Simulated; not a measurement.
# ZrN: the cost of one run

Method: DFT LDA, scalar-relativistic, plane waves, PAW.

25 further runs of the same task are left out: 1 that didn't finish, 24 set aside as unsound or not needed.

## 1. The starting structure

Symmetry: P6_3/mmc, No. 194, hexagonal system. Conventional cell: a = 3.143 Å, b = 3.143 Å, c = 5.408 Å, α = 90.00°, β = 90.00°, γ = 120.00°. Around Zr (site symmetry -6m2) lie 6 N at 2.26 Å. N (site symmetry -3m) is surrounded by 6 Zr at 2.26 Å.

Coordinates:

```cif
data_structure
_symmetry_space_group_name_H-M 'P6_3/mmc'
_symmetry_Int_Tables_number 194
_cell_length_a 3.1432
_cell_length_b 3.1432
_cell_length_c 5.4081
_cell_angle_alpha 90.000
_cell_angle_beta 90.000
_cell_angle_gamma 120.000
_cell_volume 46.27
loop_
_atom_site_label
_atom_site_type_symbol
_atom_site_symmetry_multiplicity
_atom_site_Wyckoff_symbol
_atom_site_fract_x
_atom_site_fract_y
_atom_site_fract_z
_atom_site_occupancy
Zr1 Zr 2 c 0.66667 0.33333 0.75000 1
N1 N 2 a 0.00000 0.00000 0.00000 1
```

It goes back to an entry of the Materials Project, which need not be the stable form.

It is the result of an earlier relaxation at this level (volume 11.57 Å³/atom; gap on the mesh: none (metal)).

## 2. Plan of the line

The energy is mapped over volume and a fixed ferromagnetic moment.

First coordinate, volume per atom: 7 values from 10.18 to 12.96 Å³. Second coordinate, total spin moment of the cell, held fixed: 9 values from 0.00 to 2.00 μB.

Nothing else is relaxed (shape and fractional coordinates fixed). Points are written as (first, second).

## 3. The run at (10.64 Å³, 0.00 μB)

Input file input.yaml:

```yaml
crystal:
  lattice:
    - [3.0569791058, 0.0, 0.0]
    - [-1.5284895529, 2.6474215644, 0.0]
    - [0.0, 0.0, 5.2597811399]
  atoms:
    - { symbol: Zr, position: [0.6666666667, 0.3333333333, 0.75] }
    - { symbol: Zr, position: [0.3333333333, 0.6666666667, 0.25] }
    - { symbol: "N", position: [0.0, 0.0, 0.0] }
    - { symbol: "N", position: [0.0, 0.0, 0.5] }
basis:
  ecutwfc: 520.0
kpoints:
  mp_grid: { grid: [18, 18, 8] }
hamiltonian:
  xc: lda
  pseudopotentials: { kind: paw, paw: { folder: soft_1 } }
scf:
  occupations: { method: gaussian, width: 0.15 }
  lower_state_search: "off"
output:
  forces: true
  stress: true
  eigenvalues: true
```

The run is started by

```
$ dft run input.yaml --threads 4 --pin off --max-ram 8192MiB --backend cpu --events-out ev --progress --plain --runs-dir out
```

What time and memory should one allow on 4 threads of Arm Neoverse N1, shared host?

About 4.8 s, with a peak of 0.45 GiB.
